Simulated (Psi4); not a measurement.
**MP3/cc-pVDZ run of BBrCl2 (bromodichloroborane)**

What is the vertical singlet–triplet gap of BBrCl2 (bromodichloroborane) at MP3/cc-pVDZ? 

Program for the calculation: Psi4 1.11.

12 further runs of the same task are left out: 11 that didn't finish, 1 set aside as unsound or not needed.

### 1 Starting point

The species is BBrCl2 (4 atoms), meant as a singlet with charge 0. As SMILES, `ClB(Cl)Br`. The shape is that of a PBE0-D4/def2-TZVP optimisation.

Bond lengths: Cl1–B2 1.735 Å, B2–Cl3 1.735 Å, B2–Br4 1.901 Å. Angles: Cl1–B2–Cl3 120.1°, Cl1–B2–Br4 119.9°, Cl3–B2–Br4 119.9°.

### 2 A single-point energy at MP3/cc-pVDZ

File bbrcl2.xyz:

```xyz
4
BBrCl2
Cl     0.582100     0.666000     1.510800
B      0.037200    -0.038100     0.022100
Cl     0.444300    -1.679200    -0.365600
Br    -1.008100     0.991100    -1.187600
```

File run.py:

```python
import numpy as np
from ase.calculators.psi4 import Psi4
from ase.io import read

a = read('bbrcl2.xyz')
calc = Psi4(atoms=a, method='mp3', basis='cc-pVDZ', memory='1600MB', num_threads=1, charge=0, multiplicity=1, label='calc')
calc.psi4.set_options({'puream': True, 'e_convergence': 1e-09, 'd_convergence': 1e-08, 'scf_type': 'pk', 'num_frozen_docc': 20, 'mp_type': 'conv'})
a.calc = calc

print(f'energy: {a.get_potential_energy():.6f} eV')
```

Run with:

```sh
$ python run.py
```

calc.dat (excerpt; [...] marks lines left out):

```text
[...]
  Running in c1 symmetry.
[...]
  Nuclear repulsion =  351.409229119585689
[...]
  Multiplicity = 1
[...]
  Nalpha       = 37
  Nbeta        = 37
[...]
    Number of basis functions: 77
[...]
   @RHF iter   1: -3516.07810840727325   -1.59281e+00   6.98670e-03 DIIS/ADIIS
[...]
   @RHF iter  11: -3516.19932344628751   -5.45697e-12   7.47342e-09 DIIS
[...]
    Orbital Energies [Eh]
    ---------------------
    Doubly Occupied:
       1A   -490.091452     2A   -104.858200     3A   -104.858182
       4A    -65.228260     5A    -58.584786     6A    -58.584126
       7A    -58.583860     8A    -10.587255     9A    -10.587223
      10A     -9.877037    11A     -8.054455    12A     -8.054435
      13A     -8.051896    14A     -8.051876    15A     -8.051442
      16A     -8.051423    17A     -7.778933    18A     -7.488616
      19A     -7.483064    20A     -7.481706    21A     -3.225053
      22A     -3.222499    23A     -3.220923    24A     -3.214706
      25A     -3.214625    26A     -1.172210    27A     -1.123144
      28A     -1.045314    29A     -0.697619    30A     -0.606136
      31A     -0.589056    32A     -0.546073    33A     -0.484120
      34A     -0.479797    35A     -0.478526    36A     -0.444172
[...]
  @RHF Final Energy: -3516.19932344628751
   => Energetics <=
    Nuclear Repulsion Energy =            351.4092291195856887
    One-Electron Energy =               -5586.0548911991709247
    Two-Electron Energy =                1718.4463386332975006
    Total Energy =                      -3516.1993234462879627
[...]
 Multipole Moments:
 ------------------------------------------------------------------------------------
     Multipole            Electronic (a.u.)      Nuclear  (a.u.)        Total (a.u.)
 ------------------------------------------------------------------------------------
 L = 1.  Multiply by 2.5417464519 to convert [e a0] to [Debye]
 Dipole X            :         -4.4779773            4.4863051            0.0083278
 Dipole Y            :          4.4085630           -4.4166878           -0.0081248
 Dipole Z            :         -5.1808581            5.1907745            0.0099165
 Magnitude           :                                                    0.0152873
[...]
	SCS-MP2 Total Energy (a.u.)        : -3516.65631619715350
	SOS-MP2 Total Energy (a.u.)        : -3516.64491019778325
[...]
	SOS-PI-MP2 Total Energy (a.u.)     : -3516.67918610174411
[...]
	MP2 Total Energy (a.u.)            : -3516.67912819589537
[...]
	SCS-MP3 Total Energy (a.u.)        : -3516.66346357202110
[...]
	MP3 Total Energy (a.u.)            : -3516.70771769536486
[...]
```

Standard output:

```text
energy: -95694.491241 eV
```

It took 62 s on 1 thread of Intel Xeon Platinum 8259CL at 2.50GHz (Skylake/Cascade Lake), shared host; peak memory 0.53 GiB.

### 3 The triplet, same level

bbrcl2.xyz is that of step 2.

File run_ase.py:

```python
import numpy as np
from ase.calculators.psi4 import Psi4
from ase.io import read

a = read('bbrcl2.xyz')
calc = Psi4(atoms=a, method='mp3', basis='cc-pVDZ', memory='1600MB', num_threads=1, charge=0, multiplicity=3, label='bbrcl2', reference='uhf')
calc.psi4.set_options({'puream': True, 'e_convergence': 1e-09, 'd_convergence': 1e-06, 'scf_type': 'pk', 'num_frozen_docc': 20, 'maxiter': 200, 'mp_type': 'conv', 'damping_percentage': 30, 'guess': 'sap'})
a.calc = calc

print(f'energy: {a.get_potential_energy():.6f} eV')
```

Run with:

```sh
$ python run_ase.py
```

bbrcl2.dat (excerpt; [...] marks lines left out):

```text
[...]
  Running in c1 symmetry.
[...]
  Nuclear repulsion =  351.409229119585689
[...]
  Multiplicity = 3
[...]
  Nalpha       = 38
  Nbeta        = 36
[...]
    Number of basis functions: 77
[...]
   @UHF iter   1: -3514.40260826490703   -3.51440e+03   2.20008e-02 DIIS/ADIIS
[...]
   @UHF iter 174: -3515.99252070157718   -1.72349e-10   1.02418e-08 DIIS/DAMP=30%
[...]
   @S^2 Observed:                2.019812103E+00
[...]
  @UHF Final Energy: -3515.99252070157718
   => Energetics <=
    Nuclear Repulsion Energy =            351.4092291195856887
    One-Electron Energy =               -5583.8576611928256170
    Two-Electron Energy =                1716.4559113716625234
    Total Energy =                      -3515.9925207015776323
  UHF NO Occupations:
  HONO-2 :   36  A 1.9954068
  HONO-1 :   37  A 1.0000000
[...]
 Multipole Moments:
 ------------------------------------------------------------------------------------
     Multipole            Electronic (a.u.)      Nuclear  (a.u.)        Total (a.u.)
 ------------------------------------------------------------------------------------
 L = 1.  Multiply by 2.5417464519 to convert [e a0] to [Debye]
 Dipole X            :         -5.5922221            4.4863051           -1.1059170
 Dipole Y            :          5.5058474           -4.4166878            1.0891596
 Dipole Z            :         -6.4706659            5.1907745           -1.2798914
 Magnitude           :                                                    2.0118258
[...]
	SCS-MP2 Total Energy (a.u.)        : -3516.42962414642443
	SOS-MP2 Total Energy (a.u.)        : -3516.41848932275798
[...]
	SOS-PI-MP2 Total Energy (a.u.)     : -3516.45125613977189
[...]
	MP2 Total Energy (a.u.)            : -3516.45189379375597
[...]
	SCS-MP3 Total Energy (a.u.)        : -3516.43814758821190
[...]
	MP3 Total Energy (a.u.)            : -3516.48598756090632
[...]
```

The script printed:

```text
energy: -95688.457657 eV
```

Wall time 69 s (1 thread of Intel Xeon Platinum 8259CL at 2.50GHz (Skylake/Cascade Lake), shared host); peak memory 0.48 GiB.

### 4 Outcome

Level: MP3/cc-pVDZ, 20 core orbitals frozen.

| quantity | value |
| --- | --- |
| singlet: total energy | -3516.70772 Eh |
| singlet: HOMO energy (Hartree–Fock orbitals) | -11.67 eV |
| singlet: LUMO energy (Hartree–Fock orbitals) | 2.08 eV |
| singlet: HOMO–LUMO gap (Hartree–Fock orbitals) | 13.75 eV |
| singlet: correlation energy (20 core orbitals frozen) | -508.4 mEh |
| triplet: total energy | -3516.48599 Eh |
| triplet: HOMO energy (Hartree–Fock orbitals) (highest over α and β) | -6.03 eV |
| triplet: LUMO energy (Hartree–Fock orbitals) (lowest over α and β) | -3.51 eV |
| triplet: correlation energy (20 core orbitals frozen) | -493.5 mEh |
| triplet: ⟨S²⟩ of the reference determinant | 2.020 |
| vertical energy of the triplet above the singlet | 6.034 eV |

**Reading.** At this shape the triplet lies 6.03 eV (139 kcal/mol) above the singlet.
